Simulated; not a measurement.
# Zn3SbP: a trial structure relaxed, part 3 of 3

The task: take a trial cell of Zn3SbP to zero force and stress.

DFT PBE, scalar-relativistic, plane waves, PAW. Earlier steps stand in the parts before.

### Step 4. Full relaxation

The end of the coarse run is made exact in the group found at a tolerance of 0.06 Å and reduced to its primitive cell.

input.yaml reads:

```yaml
crystal:
  lattice:
    - [5.3566366891, 0.0, 0.0]
    - [0.0, 5.3566366891, 0.0]
    - [0.0, 0.0, 4.5899658588]
  atoms:
    - { symbol: Zn, position: [0.5, 0.0, 0.5] }
    - { symbol: Zn, position: [0.0, 0.5, 0.5] }
    - { symbol: Zn, position: [0.5, 0.5, 0.0] }
    - { symbol: Sb, position: [0.0, 0.0, 0.5] }
    - { symbol: P, position: [0.5, 0.5, 0.5] }
basis:
  ecutwfc: 420
kpoints:
  mp_grid: { grid: [8, 8, 8] }
hamiltonian:
  xc: pbe
scf:
  occupations: { method: gaussian, width: 0.1 }
output:
  forces: true
  stress: true
  eigenvalues: true
  write_density: true
  write_potential: true
  elf: true
  volumetric_format: npy
relax:
  adjacent_minimum: "off"
  f_tol: 0.01
  max_steps: 80
  cell: { stress_tol: 0.05 }
```

Launch:

```
dft run input.yaml --threads 1 --pin off --max-ram 2560MiB --backend cpu --events-out ev --progress --plain --runs-dir out
```

Log:

```text
Warning: RAYON_NUM_THREADS=1 ignored (pool sized by the plan → 1); use --threads N
[... 10 set-up lines as earlier in the session ...]
Crystal: 5 atoms, lattice volume = 131.702 Å³
Basis set: ecut = 420 eV, 2583 PW (Γ), exchange–correlation on 72×72×64 points (8 copies of the dense FFT grid, shifted against one another)
Bands: 34, of which v1, the nominal top of the filled ones, is band 28 counted from 1 (27 counted from 0)
[... 1 set-up line as earlier in the session ...]
Space group: P4/mmm (ITA 123), of the structure as read, at distance tolerance 5.1e-5 Å
k-points: 75 of 512
[... 10 set-up lines as earlier in the session ...]
SCF iter   1: F=—  HF=-17195.424088 eV  |F-HF|=—  |Δ(HF+E_count)|=         —  Δρ=2.72e-3  dr2=1.96e-2  ethr=1.77e-3  ⟨swp⟩=8.1  Hψ=12778  notcnv=0
preconditioner: auto → LDOS  [metal: Δε(μ)=0.026 eV  Ē_g=8.960 eV  σ=0.100 eV  W_gap=0.15  n_scr=30 (ndim 8)  ℏωp=21.9 eV  f_vac=0.083  D(μ)=2.86/eV (n_scr^D=18)  β→1.0]
SCF iter   2: F=—  HF=-17195.421516 eV  |F-HF|=—  |Δ(HF+E_count)|=   2.57e-3  Δρ=1.66e-3  dr2=2.74e-3  ethr=3.49e-5  ⟨swp⟩=2.0  Hψ=4582  notcnv=0  defer=3
SCF iter   3: F=—  HF=-17195.421850 eV  |F-HF|=—  |Δ(HF+E_count)|=   3.33e-4  Δρ=1.90e-3  dr2=2.61e-3  ethr=4.90e-6  ⟨swp⟩=2.0  Hψ=4208  notcnv=0  defer=3
SCF iter   4: F=—  HF=-17195.420633 eV  |F-HF|=—  |Δ(HF+E_count)|=   1.22e-3  Δρ=5.76e-4  dr2=2.83e-4  ethr=4.66e-6  ⟨swp⟩=2.0  Hψ=3249  notcnv=0  defer=3
SCF iter   5: F=—  HF=-17195.420521 eV  |F-HF|=—  |Δ(HF+E_count)|=   1.12e-4  Δρ=1.60e-4  dr2=2.07e-5  ethr=5.05e-7  ⟨swp⟩=2.0  Hψ=4036  notcnv=0  defer=3
SCF iter   6: F=—  HF=-17195.420467 eV  |F-HF|=—  |Δ(HF+E_count)|=   5.33e-5  Δρ=6.09e-5  dr2=3.10e-6  ethr=3.70e-8  ⟨swp⟩=2.0  Hψ=4122  notcnv=0  defer=3
SCF iter   7: F=-17195.420466 eV  HF=-17195.420466 eV  |F-HF|=1.84e-8  |Δ(HF+E_count)|=   1.39e-6  Δρ=6.01e-6  dr2=4.44e-8  ethr=1.79e-10  ⟨swp⟩=13.9  Hψ=23206  notcnv=0
SCF 1 converged in 7 iterations: F = -17195.420466 eV  dr2 = 4.44e-8
relax step   1: F+E_penalty+E_count = -17195.42046584 eV  Δ(F+E_penalty+E_count) = +0.000e0 eV  max|allowed force component| = 7.147e-29 eV/Å  Δτ_max = 0.0000 Å  P = -0.733 GPa  Ω = 131.702 Å³  (7 SCF iters, dr2 threshold 1.00e-7 eV, accepted)
Crystal: 5 atoms, lattice volume = 130.033 Å³
Basis set: ecut = 420 eV, 2543 PW (Γ), exchange–correlation on 72×72×64 points (8 copies of the dense FFT grid, shifted against one another)
[... 2 set-up lines as earlier in the session ...]
iter 1 solved again at ethr=1.83e-6 eV; its pass at ethr=3.10e-3 eV (dr2=1.03e-3 eV) is discarded
SCF iter   1: F=—  HF=-17195.431579 eV  |F-HF|=—  |Δ(HF+E_count)|=         —  Δρ=7.92e-4  dr2=1.03e-3  ethr=1.83e-6  ⟨swp⟩=2.2  Hψ=14742  notcnv=0
preconditioner: auto → LDOS  [metal: Δε(μ)=0.039 eV  Ē_g=8.994 eV  σ=0.100 eV  W_gap=0.22  n_scr=30 (ndim 8)  ℏωp=22.1 eV  f_vac=0.070  D(μ)=2.64/eV (n_scr^D=18)  β→1.0]
SCF iter   2: F=—  HF=-17195.431608 eV  |F-HF|=—  |Δ(HF+E_count)|=   2.91e-5  Δρ=9.36e-4  dr2=6.78e-4  ethr=1.83e-6  ⟨swp⟩=2.0  Hψ=4290  notcnv=0
SCF iter   3: F=—  HF=-17195.431300 eV  |F-HF|=—  |Δ(HF+E_count)|=   3.09e-4  Δρ=2.08e-4  dr2=3.89e-5  ethr=1.21e-6  ⟨swp⟩=2.0  Hψ=4110  notcnv=0
SCF iter   4: F=—  HF=-17195.431233 eV  |F-HF|=—  |Δ(HF+E_count)|=   6.62e-5  Δρ=3.36e-5  dr2=1.84e-6  ethr=6.94e-8  ⟨swp⟩=2.0  Hψ=3971  notcnv=0
SCF iter   5: F=-17195.431233 eV  HF=-17195.431234 eV  |F-HF|=1.24e-7  |Δ(HF+E_count)|=   2.10e-7  Δρ=1.09e-5  dr2=1.09e-7  ethr=8.93e-10  ⟨swp⟩=12.4  Hψ=21774  notcnv=0
SCF 2 converged in 5 iterations: F = -17195.431233 eV  dr2 = 1.09e-7
  Residual-converged pass: ⟨swp⟩=1.0  Hψ=2850  notcnv=0  max |occ|·‖R‖ = 7.1e-9 eV (tolerance 1.0e-8 eV)  dr2=1.09e-7  dr2_onsite=7.47e-8  max |Δocc| = 2.7e-10
relax step   2: F+E_penalty+E_count = -17195.43123340 eV  Δ(F+E_penalty+E_count) = -1.077e-2 eV  max|allowed force component| = 5.206e-30 eV/Å  Δτ_max = 0.0000 Å  P = -0.352 GPa  Ω = 130.033 Å³  energy of the carried Pulay correction = +5.157e-4 eV  (5 SCF iters, dr2 threshold 5.00e-7 eV, accepted)
Crystal: 5 atoms, lattice volume = 127.402 Å³
Basis set: ecut = 420 eV, 2495 PW (Γ), exchange–correlation on 72×72×64 points (8 copies of the dense FFT grid, shifted against one another)
iter 1 solved again at ethr=2.39e-5 eV; its pass at ethr=3.10e-3 eV (dr2=1.34e-2 eV) is discarded
SCF iter   1: F=—  HF=-17195.434786 eV  |F-HF|=—  |Δ(HF+E_count)|=         —  Δρ=2.59e-3  dr2=1.36e-2  ethr=2.39e-5  ⟨swp⟩=1.2  Hψ=15130  notcnv=0
preconditioner: auto → LDOS  [metal: Δε(μ)=0.013 eV  Ē_g=9.066 eV  σ=0.100 eV  W_gap=0.08  n_scr=30 (ndim 8)  ℏωp=22.3 eV  f_vac=0.057  D(μ)=2.87/eV (n_scr^D=18)  β→1.0]
SCF iter   2: F=—  HF=-17195.433618 eV  |F-HF|=—  |Δ(HF+E_count)|=   1.17e-3  Δρ=2.44e-3  dr2=4.63e-3  ethr=2.39e-5  ⟨swp⟩=2.0  Hψ=4408  notcnv=0
SCF iter   3: F=—  HF=-17195.432233 eV  |F-HF|=—  |Δ(HF+E_count)|=   1.38e-3  Δρ=1.49e-3  dr2=1.66e-3  ethr=8.27e-6  ⟨swp⟩=2.3  Hψ=4969  notcnv=0  defer=15
SCF iter   4: F=—  HF=-17195.431480 eV  |F-HF|=—  |Δ(HF+E_count)|=   7.53e-4  Δρ=4.36e-4  dr2=1.84e-4  ethr=2.96e-6  ⟨swp⟩=2.0  Hψ=3615  notcnv=0  defer=16
SCF iter   5: F=—  HF=-17195.431368 eV  |F-HF|=—  |Δ(HF+E_count)|=   1.11e-4  Δρ=9.39e-5  dr2=7.86e-6  ethr=3.28e-7  ⟨swp⟩=2.0  Hψ=4094  notcnv=0  defer=16
SCF iter   6: F=—  HF=-17195.431366 eV  |F-HF|=—  |Δ(HF+E_count)|=   2.55e-6  Δρ=3.07e-5  dr2=7.41e-7  ethr=1.40e-8  ⟨swp⟩=2.0  Hψ=4119  notcnv=0  defer=16
SCF iter   7: F=-17195.431366 eV  HF=-17195.431366 eV  |F-HF|=2.01e-8  |Δ(HF+E_count)|=   2.76e-7  Δρ=4.67e-6  dr2=4.35e-8  ethr=8.93e-10  ⟨swp⟩=14.0  Hψ=25253  notcnv=0
SCF 3 converged in 7 iterations: F = -17195.431366 eV  dr2 = 4.35e-8
relax step   3: F+E_penalty+E_count = -17195.43136568 eV  Δ(F+E_penalty+E_count) = -1.323e-4 eV  max|allowed force component| = 1.404e-29 eV/Å  Δτ_max = 0.0000 Å  P = +0.437 GPa  Ω = 127.402 Å³  energy of the carried Pulay correction = +1.352e-3 eV  (7 SCF iters, dr2 threshold 5.00e-7 eV, rejected (line search))
Crystal: 5 atoms, lattice volume = 128.860 Å³
Basis set: ecut = 420 eV, 2527 PW (Γ), exchange–correlation on 72×72×64 points (8 copies of the dense FFT grid, shifted against one another)
iter 1 solved again at ethr=8.12e-6 eV; its pass at ethr=3.10e-3 eV (dr2=4.55e-3 eV) is discarded
SCF iter   1: F=—  HF=-17195.439066 eV  |F-HF|=—  |Δ(HF+E_count)|=         —  Δρ=1.47e-3  dr2=4.67e-3  ethr=8.12e-6  ⟨swp⟩=2.0  Hψ=14569  notcnv=0
preconditioner: auto → LDOS  [metal: Δε(μ)=0.021 eV  Ē_g=9.040 eV  σ=0.100 eV  W_gap=0.12  n_scr=30 (ndim 8)  ℏωp=22.2 eV  f_vac=0.063  D(μ)=2.53/eV (n_scr^D=18)  β→1.0]
SCF iter   2: F=—  HF=-17195.438565 eV  |F-HF|=—  |Δ(HF+E_count)|=   5.01e-4  Δρ=1.35e-3  dr2=1.38e-3  ethr=8.12e-6  ⟨swp⟩=2.0  Hψ=4282  notcnv=0
SCF iter   3: F=—  HF=-17195.438167 eV  |F-HF|=—  |Δ(HF+E_count)|=   3.98e-4  Δρ=8.43e-4  dr2=5.25e-4  ethr=2.47e-6  ⟨swp⟩=2.0  Hψ=4204  notcnv=0
SCF iter   4: F=—  HF=-17195.437913 eV  |F-HF|=—  |Δ(HF+E_count)|=   2.54e-4  Δρ=2.30e-4  dr2=4.85e-5  ethr=9.38e-7  ⟨swp⟩=2.0  Hψ=4229  notcnv=0
SCF iter   5: F=—  HF=-17195.437847 eV  |F-HF|=—  |Δ(HF+E_count)|=   6.64e-5  Δρ=4.06e-5  dr2=1.48e-6  ethr=8.67e-8  ⟨swp⟩=2.0  Hψ=4023  notcnv=0
SCF iter   6: F=—  HF=-17195.437846 eV  |F-HF|=—  |Δ(HF+E_count)|=   4.77e-7  Δρ=1.82e-5  dr2=2.47e-7  ethr=2.64e-9  ⟨swp⟩=2.0  Hψ=4189  notcnv=0
SCF iter   7: F=—  HF=-17195.437846 eV  |F-HF|=—  |Δ(HF+E_count)|=   1.20e-7  Δρ=2.23e-6  dr2=1.06e-8  ethr=4.42e-10  ⟨swp⟩=2.0  Hψ=3705  notcnv=0
SCF iter   8: F=—  HF=-17195.437846 eV  |F-HF|=—  |Δ(HF+E_count)|=   8.44e-9  Δρ=7.38e-7  dr2=1.03e-9  ethr=1.89e-11  ⟨swp⟩=2.1  Hψ=4110  notcnv=0
SCF iter   9: F=-17195.437846 eV  HF=-17195.437846 eV  |F-HF|=0.00e0  |Δ(HF+E_count)|=  3.06e-10  Δρ=1.24e-7  dr2=1.80e-11  ethr=1.00e-12  ⟨swp⟩=8.9  Hψ=17684  notcnv=0
SCF 4 converged in 9 iterations: F = -17195.437846 eV  dr2 = 1.80e-11
relax step   4: F+E_penalty+E_count = -17195.43784633 eV  Δ(F+E_penalty+E_count) = -6.613e-3 eV  max|allowed force component| = 3.290e-29 eV/Å  Δτ_max = 0.0000 Å  P = -0.040 GPa  Ω = 128.860 Å³  energy of the carried Pulay correction = +8.866e-4 eV  (9 SCF iters, accepted)
Crystal: 5 atoms, lattice volume = 128.718 Å³
Basis set: ecut = 420 eV, 2511 PW (Γ), exchange–correlation on 72×72×64 points (8 copies of the dense FFT grid, shifted against one another)
iter 1 solved again at ethr=4.63e-8 eV; its pass at ethr=3.10e-3 eV (dr2=2.59e-5 eV) is discarded
SCF iter   1: F=—  HF=-17195.437987 eV  |F-HF|=—  |Δ(HF+E_count)|=         —  Δρ=1.15e-4  dr2=2.67e-5  ethr=4.63e-8  ⟨swp⟩=3.3  Hψ=13896  notcnv=0
preconditioner: auto → LDOS  [metal: Δε(μ)=0.016 eV  Ē_g=9.039 eV  σ=0.100 eV  W_gap=0.09  n_scr=30 (ndim 8)  ℏωp=22.2 eV  f_vac=0.062  D(μ)=2.60/eV (n_scr^D=18)  β→1.0]
SCF iter   2: F=—  HF=-17195.437938 eV  |F-HF|=—  |Δ(HF+E_count)|=   4.94e-5  Δρ=1.07e-4  dr2=8.71e-6  ethr=4.63e-8  ⟨swp⟩=2.0  Hψ=4266  notcnv=0
SCF iter   3: F=—  HF=-17195.437935 eV  |F-HF|=—  |Δ(HF+E_count)|=   2.71e-6  Δρ=6.38e-5  dr2=3.00e-6  ethr=1.56e-8  ⟨swp⟩=2.0  Hψ=4199  notcnv=0
SCF iter   4: F=—  HF=-17195.437933 eV  |F-HF|=—  |Δ(HF+E_count)|=   1.43e-6  Δρ=1.67e-5  dr2=2.58e-7  ethr=5.36e-9  ⟨swp⟩=2.0  Hψ=3653  notcnv=0
SCF iter   5: F=-17195.437933 eV  HF=-17195.437933 eV  |F-HF|=7.91e-9  |Δ(HF+E_count)|=   1.01e-7  Δρ=2.68e-6  dr2=6.82e-9  ethr=5.27e-11  ⟨swp⟩=8.6  Hψ=20648  notcnv=0
SCF 5 converged in 5 iterations: F = -17195.437933 eV  dr2 = 6.82e-9
relax step   5: F+E_penalty+E_count = -17195.43793335 eV  Δ(F+E_penalty+E_count) = -8.702e-5 eV  max|allowed force component| = 5.995e-29 eV/Å  Δτ_max = 0.0000 Å  P = +0.003 GPa  Ω = 128.718 Å³  energy of the carried Pulay correction = +9.314e-4 eV  (5 SCF iters, dr2 threshold 2.95e-8 eV, accepted)
Initial wavefunctions: pseudopotential atomic-orbital guess (no wavefunctions were taken with the density)
iter 1 solved again at ethr=5.82e-7 eV; its pass at ethr=3.10e-3 eV (dr2=3.26e-4 eV) is discarded
SCF iter   1: F=—  HF=-17195.437060 eV  |F-HF|=—  |Δ(HF+E_count)|=         —  Δρ=3.72e-5  dr2=4.39e-7  ethr=5.82e-7  ⟨swp⟩=3.3  Hψ=18600  notcnv=0
eigensolver tolerance schedule: the retry pair's looser diagonalisation over-reported the residual by 741.73 of it (diagonalisation noise at 0.16 of the residual, at the tolerance the schedule requests for it); recorded, not acted on — ethr = c·dr2/N_el stays at c = 1.0e-1
preconditioner: auto → LDOS  [metal: Δε(μ)=0.016 eV  Ē_g=9.039 eV  σ=0.100 eV  W_gap=0.09  n_scr=30 (ndim 8)  ℏωp=22.2 eV  f_vac=0.061  D(μ)=2.60/eV (n_scr^D=18)  β→1.0]
SCF iter   2: F=—  HF=-17195.437016 eV  |F-HF|=—  |Δ(HF+E_count)|=   4.40e-5  Δρ=6.00e-5  dr2=2.56e-6  ethr=7.84e-10  ⟨swp⟩=3.3  Hψ=6171  notcnv=0
SCF iter   3: F=—  HF=-17195.437015 eV  |F-HF|=—  |Δ(HF+E_count)|=   6.56e-7  Δρ=5.11e-5  dr2=1.84e-6  ethr=7.84e-10  ⟨swp⟩=3.3  Hψ=5337  notcnv=0
SCF iter   4: F=—  HF=-17195.437015 eV  |F-HF|=—  |Δ(HF+E_count)|=   7.90e-7  Δρ=2.13e-5  dr2=3.18e-7  ethr=7.84e-10  ⟨swp⟩=2.0  Hψ=4110  notcnv=0
SCF iter   5: F=—  HF=-17195.437014 eV  |F-HF|=—  |Δ(HF+E_count)|=   1.56e-7  Δρ=4.78e-6  dr2=1.60e-8  ethr=5.67e-10  ⟨swp⟩=2.0  Hψ=3711  notcnv=0
SCF iter   6: F=—  HF=-17195.437014 eV  |F-HF|=—  |Δ(HF+E_count)|=   7.88e-9  Δρ=5.39e-7  dr2=1.79e-10  ethr=2.86e-11  ⟨swp⟩=2.0  Hψ=4092  notcnv=0
SCF iter   7: F=-17195.437014 eV  HF=-17195.437014 eV  |F-HF|=7.28e-12  |Δ(HF+E_count)|=  5.09e-11  Δρ=5.61e-8  dr2=4.55e-12  ethr=1.00e-12  ⟨swp⟩=8.5  Hψ=15454  notcnv=0
SCF 6 converged in 7 iterations: F = -17195.437014 eV  dr2 = 4.55e-12
relax step   6: F+E_penalty+E_count = -17195.43701443 eV  Δ(F+E_penalty+E_count) = +9.189e-4 eV  max|allowed force component| = 4.635e-29 eV/Å  Δτ_max = 0.0000 Å  P = +0.002 GPa  Ω = 128.718 Å³  stress off target by 9.45e-3 GPa  SCF on the basis re-selected at this cell (its energy is not comparable with the rows above)  (7 SCF iters)
basis re-selected at this cell: Δ(F+E_penalty+E_count) = +9.189e-4 eV, ΔP = -0.001 GPa vs the last step (what re-selecting the basis moved, of the pressure what is left beyond the Pulay correction that the steps carried, after the strain that the cell walked since its last selection, with what the two solves' SCF thresholds leave and, on support functions, any second-order correction that the steps lacked; it is no measure of the basis error at this ecutwfc). This SCF's stress stands 9.45e-3 GPa from its target on what of the cell is left free (relax.cell.stress_tol is 5.00e-2 GPa) and its largest allowed force component is 4.63e-29 eV/Å (relax.f_tol is 1.00e-2 eV/Å): within both
SCF converged after 7 iterations
Free energy (F): -17195.437014 eV
Harris-Foulkes:  -17195.437014 eV  (|F-HF|=7.28e-12)
Internal energy: -17195.424028 eV  (E = F + TS)
E sigma→0 (E₀):  -17195.430521 eV
Entropy (-TS):   -0.012986 eV (-2.597 meV/atom)
Fermi energy:    6.121998 eV
--- Per-component energies (eV) ---
  E_band       = -233.520366
  E_kinetic    = 666.448268
  E_local      = -7919.777323  (includes V_loc(G=0)·N_el)
  E_nonlocal   = 2232.785265
  E_hartree    = 3390.333185
  E_xc         = -608.619932
  E_vxc        = -308.667458  (∫ρ·V_xc dr)
  E_paw        = -10623.529055  (= ΣΔE_a)
  E_vpaw       = -1684.974431  (= ΣTr[D̂ρ^β])
  E_aug_tail   = -0.001100  (compensation charges beyond the density's cutoff)
  E_ewald      = -4333.063336
  E_smearing   = -0.012986  (= −TS)
  E_closure    = -0.000000  (closes the sum)
  Σ components = -17195.437014   (vs F -17195.437014, Δ=0.00e0)
--- Forces (eV/Å), atoms counted from 1 ---
  atom   1  Zn     0.00000000     0.00000000     0.00000000
  atom   2  Zn     0.00000000     0.00000000     0.00000000
  atom   3  Zn    -0.00000000     0.00000000     0.00000000
  atom   4  Sb     0.00000000     0.00000000     0.00000000
  atom   5  P      0.00000000     0.00000000     0.00000000
  max |Σ_I F_I| component: 2.07e-29 eV/Å
--- Stress (GPa, compression-positive) ---
       -0.002146       0.000000       0.000000
        0.000000      -0.002146       0.000000
        0.000000       0.000000       0.009449
  P = ⅓ Tr σ = 0.0017 GPa (0.017 kbar)
--- Band table (eV; the first three rows and the last of 75) ---
  k-point 0: bands = ["-22.3231", "-22.3202", "-22.3033", "-22.3033", "-22.2911", "-5.7458", "-3.4096", "-1.6841", "-1.6841", "-1.5756", "-1.5508", "-1.4479", "-0.9376", "-0.8893", "-0.8681", "-0.8681", "-0.8574", "-0.8524", "-0.8144", "-0.8144", "-0.7359", "0.0811", "2.0529", "2.0529", "2.4682", "3.8426", "5.2952", "5.2952", "5.4359", "6.3615", "6.6567", "11.1366", "11.1366", "11.2223"]
  k-point 1: bands = ["-22.3231", "-22.3199", "-22.3034", "-22.3034", "-22.2911", "-5.6694", "-3.3778", "-1.6953", "-1.6953", "-1.5732", "-1.5495", "-1.5271", "-0.9383", "-0.8895", "-0.8722", "-0.8722", "-0.8549", "-0.8418", "-0.8201", "-0.8201", "-0.7358", "0.0693", "1.9102", "2.1332", "2.1332", "3.8985", "5.3381", "5.3381", "5.9355", "6.3673", "6.7286", "10.2684", "10.2684", "10.7495"]
  k-point 2: bands = ["-22.3231", "-22.3192", "-22.3036", "-22.3036", "-22.2911", "-5.4631", "-3.2924", "-1.7823", "-1.7219", "-1.7219", "-1.5674", "-1.5463", "-0.9400", "-0.8900", "-0.8831", "-0.8831", "-0.8485", "-0.8312", "-0.8312", "-0.8100", "-0.7357", "0.0403", "1.0972", "2.3370", "2.3370", "4.0468", "5.3473", "5.4496", "5.4496", "6.7818", "8.1136", "9.1298", "9.1298", "9.7326"]
  k-point 74: bands = ["-22.3197", "-22.3170", "-22.3037", "-22.3037", "-22.2909", "-4.5097", "-2.6445", "-2.4002", "-1.8674", "-1.8674", "-1.5613", "-1.5536", "-1.1574", "-1.1574", "-0.9936", "-0.9904", "-0.9904", "-0.9485", "-0.8473", "-0.8068", "-0.8008", "-0.8008", "1.0956", "1.1063", "1.1063", "4.9666", "5.6432", "5.6432", "7.2265", "7.2265", "9.9592", "10.7629", "11.4043", "11.4360"]
--- Relaxed structure (5 steps of the walk, 4 accepted, 1 SCFs on fresh bases) ---
  F+E_penalty+E_count = -17195.43701443 eV   max|allowed force component| = 4.635e-29 eV/Å   (the final SCF, on the basis selected at the relaxed cell)
  cell:  # Å, volume = 128.7183 Å³
    - [5.349860689047305, -1.0138446228090437e-34, 0.0]
    - [-1.0138446228090437e-34, 5.349860689047305, 0.0]
    - [0.0, 0.0, 4.497337291576686]
  atoms:
    - { symbol: Zn, position: [0.49999999999999994, 2.6333561577135906e-39, 0.49999999999999994] }
    - { symbol: Zn, position: [1.7827821187710184e-36, 0.49999999999999994, 0.49999999999999994] }
    - { symbol: Zn, position: [0.49999999999999994, 0.49999999999999994, 0.0] }
    - { symbol: Sb, position: [-2.0750846522770472e-36, -1.755570771807993e-39, 0.49999999999999994] }
    - { symbol: P, position: [0.49999999999999994, 0.49999999999999994, 0.49999999999999994] }
```

Wall time 40 s (1 thread of AMD EPYC 9R45 (Zen 5), shared host); peak memory 0.65 GiB.

Relaxation path:

| step | energy from step 1 (eV/cell) | largest force component (eV/Å) | pressure (GPa) | volume (Å³) |
| --- | --- | --- | --- | --- |
| 1 | 0.0000 | 0.0000 | -0.73 | 131.70 |
| 2 | -0.0108 | 0.0000 | -0.35 | 130.03 |
| 3 | -0.0109 | 0.0000 | 0.44 | 127.40 |
| 4 | -0.0174 | 0.0000 | -0.04 | 128.86 |
| 5 | -0.0175 | 0.0000 | 0.00 | 128.72 |
| 6 | -0.0165 | 0.0000 | 0.00 | 128.72 |

Step 1 is the start. Step 6 repeats the geometry before it on a plane-wave basis chosen anew for that cell, so its energy need not be comparable with the rows above. Step 3 was tried and not accepted.

|  | before | after | change |
| --- | --- | --- | --- |
| a (Å) | 5.357 | 5.350 | -0.1 % |
| b (Å) | 5.357 | 5.350 | -0.1 % |
| c (Å) | 4.590 | 4.497 | -2.0 % |
| volume (Å³/atom) | 26.34 | 25.74 | -2.3 % |
| shortest distance (Å) | 2.295 | 2.249 | -2.0 % |
| space group (0.01 Å) | P4/mmm | P4/mmm | same |

The run keeps the 16 symmetry operations of the start, so it could not have lowered the symmetry.

Density in a lattice plane of the grid's cell (edges 5.35 and 5.35 Å, at 0.500 of the third edge), which holds Zn and Sb and P.

Values in e/Å³, 12 rows by 12 columns:
```
 7.31  2.79  0.59  0.28  0.36  1.84  6.14  1.84  0.36  0.28  0.59  2.79
 0.88  0.59  0.28  0.16  0.17  0.35  0.52  0.35  0.17  0.16  0.28  0.59
 0.37  0.28  0.16  0.10  0.13  0.23  0.29  0.23  0.13  0.10  0.16  0.28
 0.56  0.36  0.17  0.13  0.22  0.43  0.56  0.43  0.22  0.13  0.17  0.36
 7.00  1.84  0.35  0.23  0.43  0.64  0.51  0.64  0.43  0.23  0.35  1.84
37.00  6.14  0.52  0.29  0.56  0.51  0.09  0.51  0.56  0.29  0.52  6.14
 7.00  1.84  0.35  0.23  0.43  0.64  0.51  0.64  0.43  0.23  0.35  1.84
 0.56  0.36  0.17  0.13  0.22  0.43  0.56  0.43  0.22  0.13  0.17  0.36
 0.37  0.28  0.16  0.10  0.13  0.23  0.29  0.23  0.13  0.10  0.16  0.28
 0.88  0.59  0.28  0.16  0.17  0.35  0.52  0.35  0.17  0.16  0.28  0.59
 7.31  2.79  0.59  0.28  0.36  1.84  6.14  1.84  0.36  0.28  0.59  2.79
21.80  7.31  0.88  0.37  0.56  7.00 37.00  7.00  0.56  0.37  0.88  7.31
```
Columns run along the first of these edges and rows up along the second, over one cell in 12 and 12 even steps from the bottom left corner. Atoms in the plane (fractional): Zn at (0.50, 0.00), Zn at (0.00, 0.50), Sb at (1.00, 1.00), P at (0.50, 0.50).

ELF in the same plane.

Ten even steps from '0' (0.00) to '9' (0.83):
```
001245642100000124654210
112345542210001224554321
344455432222222223455444
555553222223332222235555
666532112455655421123566
333332124689998642123333
222222357899999875322222
001223479987578997432210
000123589951015998532100
000123699930003999632100
000123589951015998532100
001223479987578997432210
222222357899999875322222
333332124689998642123333
666532112455655421123566
555553222223332222235555
344455432222222223455444
112345542210001224554321
001245642100000124654210
000245642100000124654200
```
Columns run along the first of these edges and rows up along the second, over one cell in 24 and 20 even steps from the bottom left corner. Atoms in the plane (fractional): Zn at (0.50, 0.00), Zn at (0.00, 0.50), Sb at (1.00, 1.00), P at (0.50, 0.50).

Both are smooth fields of the valence electrons: close to the nuclei they are not physical.

The highest ELF values outside the cores: 0.83 in the shell around P, 0.9 Å from P; 0.62 beside Sb, off the lines to its neighbours, 1.5 Å from Sb.

### Step 5. Summary of results

This closing draws on all 3 parts. Changes of volume or cell count from the first structure of part 1.

| quantity | value |
| --- | --- |
| symmetry at the end (tolerance 0.05 Å) | space group P4/mmm (No. 123) |
| conventional cell | a = 5.350 Å, b = 5.350 Å, c = 4.497 Å, α = 90.00°, β = 90.00°, γ = 90.00° |
| volume | 25.74 Å³/atom |
| energy over the elements, black P | +0.36 eV/atom |
| gap on the mesh | none (metal) |

In words: The space group P4/mmm (No. 123) is kept, and the volume per atom grows by 21.3 % from the first guess. With a positive formation energy it can't be a ground state. No finished test with a distortion of lower symmetry is shown, so the end may be a saddle point. Spin-orbit coupling is left out for Sb.
